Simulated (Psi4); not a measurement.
# GeF4 (tetrafluorogermane): M06-L/def2-SVP

Aim: the vertical ionisation energy of GeF4 (tetrafluorogermane) at M06-L/def2-SVP, from 2 runs. The job is set up through a Python script.

Program for the calculation: Psi4 1.11.

5 further runs of the same task are left out: 5 that didn't finish.

## Step 1: The structure to begin with

The species is GeF4 (5 atoms), meant as a singlet with charge 0. SMILES: `[F][Ge]([F])([F])[F]`. The coordinates come from a PBE0-D4/def2-TZVP relaxation.

Bond lengths: F1–Ge2 1.691 Å, Ge2–F3 1.691 Å, Ge2–F4 1.692 Å, Ge2–F5 1.691 Å. Angles: F1–Ge2–F3 109.5°, F1–Ge2–F4 109.5°, F1–Ge2–F5 109.5°, F3–Ge2–F4 109.5°, F3–Ge2–F5 109.5°, F4–Ge2–F5 109.5°.

## Step 2: Energy and forces at M06-L/def2-SVP

File f4ge.xyz:

```xyz
5
F4Ge
F     -0.454480     0.095450     1.626500
Ge     0.000000     0.000000     0.000000
F      1.278170    -1.095570    -0.164850
F     -1.316060    -0.525960    -0.923330
F      0.492370     1.526090    -0.538320
```

File job.py:

```python
import psi4

psi4.set_memory(2200000000)
psi4.set_num_threads(1)
psi4.set_output_file('output.dat', False)

with open('f4ge.xyz') as f:
    atoms = ''.join(f.readlines()[2:])
mol = psi4.geometry('0 1\n' + atoms + 'symmetry c1')

options = {'basis': 'def2-SVP', 'puream': True, 'e_convergence': 1e-09, 'd_convergence': 1e-08, 'scf_type': 'pk', 'dft_radial_points': 99, 'dft_spherical_points': 590}
psi4.set_options(options)

energy_value = psi4.gradient('m06-l', molecule=mol)
print('gradient / Eh bohr^-1')
print(energy_value.np.round(6))
```

On the command line:

```sh
$ python job.py
```

output.dat:

```text
[...]
  Running in c1 symmetry.
[...]
  Nuclear repulsion =  453.504144493716979
[...]
  Multiplicity = 1
[...]
  Nalpha       = 34
  Nbeta        = 34
[...]
    Number of basis functions: 88
[...]
   @RKS iter   1: -2474.68658931662731   -2.24558e+00   2.72675e-02 ADIIS/DIIS
[...]
   @RKS iter  10: -2475.83200698777591   -9.54969e-12   3.50876e-09 DIIS
[...]
    Orbital Energies [Eh]
    ---------------------
    Doubly Occupied:
       1A   -398.168731     2A    -49.774569     3A    -44.209218
       4A    -44.209218     5A    -44.209218     6A    -24.535334
       7A    -24.535290     8A    -24.535270     9A    -24.535247
      10A     -6.350742    11A     -4.475239    12A     -4.475238
      13A     -4.475237    14A     -1.286532    15A     -1.286527
      16A     -1.286526    17A     -1.262972    18A     -1.262971
      19A     -1.197912    20A     -1.147270    21A     -1.147256
      22A     -1.147242    23A     -0.579703    24A     -0.484062
      25A     -0.484059    26A     -0.484055    27A     -0.421500
      28A     -0.421488    29A     -0.416651    30A     -0.416638
      31A     -0.416630    32A     -0.399479    33A     -0.399467
      34A     -0.399432
[...]
  @RKS Final Energy: -2475.83200698777591
   => Energetics <=
    Nuclear Repulsion Energy =            453.5041444937169786
    One-Electron Energy =               -4353.8437655521556735
    Two-Electron Energy =                1545.5440172960566088
    DFT Exchange-Correlation Energy =    -121.0364032253936557
    Empirical Dispersion Energy =           0.0000000000000000
    VV10 Nonlocal Energy =                  0.0000000000000000
    Total Energy =                      -2475.8320069877759124
[...]
 Multipole Moments:
 ------------------------------------------------------------------------------------
     Multipole            Electronic (a.u.)      Nuclear  (a.u.)        Total (a.u.)
 ------------------------------------------------------------------------------------
 L = 1.  Multiply by 2.5417464519 to convert [e a0] to [Debye]
 Dipole X            :         -0.0000698            0.0000000           -0.0000698
 Dipole Y            :         -0.0000874            0.0000072           -0.0000802
 Dipole Z            :         -0.0000586            0.0000000           -0.0000586
 Magnitude           :                                                    0.0001214
[...]
  -Total Gradient:
     Atom            X                  Y                   Z
    ------   -----------------  -----------------  -----------------
       1        0.003272407368    -0.000864579822    -0.012053297804
       2       -0.000000318811    -0.000014547868    -0.000002481076
       3       -0.009423256610     0.007857874302     0.001087790734
       4        0.009810727548     0.004056746203     0.006785627433
       5       -0.003663681966    -0.011397173250     0.004141831468
[...]
```

On the terminal:

```text
gradient / Eh bohr^-1
[[ 3.2720e-03 -8.6500e-04 -1.2053e-02]
 [-0.0000e+00 -1.5000e-05 -2.0000e-06]
 [-9.4230e-03  7.8580e-03  1.0880e-03]
 [ 9.8110e-03  4.0570e-03  6.7860e-03]
 [-3.6640e-03 -1.1397e-02  4.1420e-03]]
```

Run time: 30 s. Hardware: 1 thread of AMD EPYC 7R43 (Zen 3), shared host; peak memory 0.94 GiB.

## Step 3: The doublet cation: the energy at UM06-L/def2-SVP

File f4ge.py:

```python
import psi4

psi4.set_memory('2200 MB')
psi4.set_num_threads(1)
psi4.core.set_output_file('output.dat', False)

geom = psi4.geometry("""
1 2
F     -0.454480     0.095450     1.626500
Ge     0.000000     0.000000     0.000000
F      1.278170    -1.095570    -0.164850
F     -1.316060    -0.525960    -0.923330
F      0.492370     1.526090    -0.538320
units angstrom
symmetry c1
""")

options = {'basis': 'def2-SVP', 'reference': 'uks', 'puream': True, 'e_convergence': 1e-09, 'd_convergence': 1e-08, 'scf_type': 'pk', 'dft_radial_points': 99, 'dft_spherical_points': 590, 'maxiter': 100}
psi4.set_options(options)

e_tot, wfn = psi4.energy('m06-l', molecule=geom, return_wfn=True)
psi4.oeprop(wfn, 'MAYER_INDICES', 'QUADRUPOLE', 'WIBERG_LOWDIN_INDICES')
print(f'total energy {e_tot:.8f} hartree = {e_tot * 27.211386:.5f} eV')
```

On the command line:

```sh
$ python f4ge.py
```

output.dat:

```text
[...]
  Running in c1 symmetry.
[...]
  Nuclear repulsion =  453.504144493716979
[...]
  Multiplicity = 2
[...]
  Nalpha       = 34
  Nbeta        = 33
[...]
    Number of basis functions: 88
[...]
   @UKS iter   1: -2474.14345426161572   -1.70245e+00   2.73514e-02 ADIIS/DIIS
[...]
   @UKS iter  37: -2475.29778501638566   -4.54747e-13   5.05736e-09 DIIS
[...]
   @S^2 Observed:                7.537304511E-01
[...]
    Orbital Energies [Eh]
    ---------------------
    Alpha Occupied:
       1A   -398.461600     2A    -50.067167     3A    -44.501822
       4A    -44.501821     5A    -44.501812     6A    -24.853757
       7A    -24.853705     8A    -24.853609     9A    -24.853576
      10A     -6.643306    11A     -4.767824    12A     -4.767823
      13A     -4.767700    14A     -1.582143    15A     -1.582136
      16A     -1.582082    17A     -1.555407    18A     -1.555091
      19A     -1.504603    20A     -1.452018    21A     -1.451972
      22A     -1.451908    23A     -0.869008    24A     -0.780141
      25A     -0.780139    26A     -0.775827    27A     -0.736470
      28A     -0.724226    29A     -0.724224    30A     -0.717277
      31A     -0.714951    32A     -0.710044    33A     -0.697460
      34A     -0.697449
[...]
  @UKS Final Energy: -2475.29778501638566
   => Energetics <=
    Nuclear Repulsion Energy =            453.5041444937169786
    One-Electron Energy =               -4333.7364736630161133
    Two-Electron Energy =                1525.4535773412426352
    DFT Exchange-Correlation Energy =    -120.5190331883291606
    Empirical Dispersion Energy =           0.0000000000000000
    VV10 Nonlocal Energy =                  0.0000000000000000
    Total Energy =                      -2475.2977850163856601
[...]
 Multipole Moments:
 ------------------------------------------------------------------------------------
     Multipole            Electronic (a.u.)      Nuclear  (a.u.)        Total (a.u.)
 ------------------------------------------------------------------------------------
 L = 1.  Multiply by 2.5417464519 to convert [e a0] to [Debye]
 Dipole X            :         -0.0005178            0.0000000           -0.0005178
 Dipole Y            :          0.0009360            0.0000072            0.0009433
 Dipole Z            :         -0.0005944            0.0000000           -0.0005944
 Magnitude           :                                                    0.0012293
 L = 2.  Multiply by 1.3450342976 to convert [e a0^2] to [Debye ang]
 Quadrupole XX       :       -145.9923673          122.6032791          -23.3890881
 Quadrupole XY       :         -0.0440050           -0.0035023           -0.0475073
[...]
```

Standard output:

```text
total energy -2475.29778502 hartree = -67356.28349 eV
```

Run time: 1.7 min. Hardware: 1 thread of AMD EPYC 7R43 (Zen 3), shared host; peak memory 0.94 GiB.

## Step 4: Outcome

Level: M06-L/def2-SVP.

| quantity | value |
| --- | --- |
| singlet GeF4: total energy | -2475.83201 Eh |
| singlet GeF4: dipole moment | 0.00 D |
| singlet GeF4: HOMO energy | -10.87 eV |
| singlet GeF4: LUMO energy | -2.41 eV |
| singlet GeF4: HOMO–LUMO gap | 8.46 eV |
| singlet GeF4: largest force on an atom | 0.651 eV/Å |
| doublet cation: total energy | -2475.29779 Eh |
| doublet cation: HOMO energy (highest over α and β) | -18.42 eV |
| doublet cation: LUMO energy (lowest over α and β) | -18.16 eV |
| doublet cation: ⟨S²⟩ | 0.754 |
| vertical ionisation energy (to the doublet cation) | 14.537 eV |

Removing an electron at fixed nuclei costs 14.54 eV (335 kcal/mol). The largest force (singlet GeF4) is 0.65 eV/Å: the shape isn't a stationary point for this species at this level. The negative HOMO energy of the first species, 10.87 eV, lies 3.67 eV below that difference.
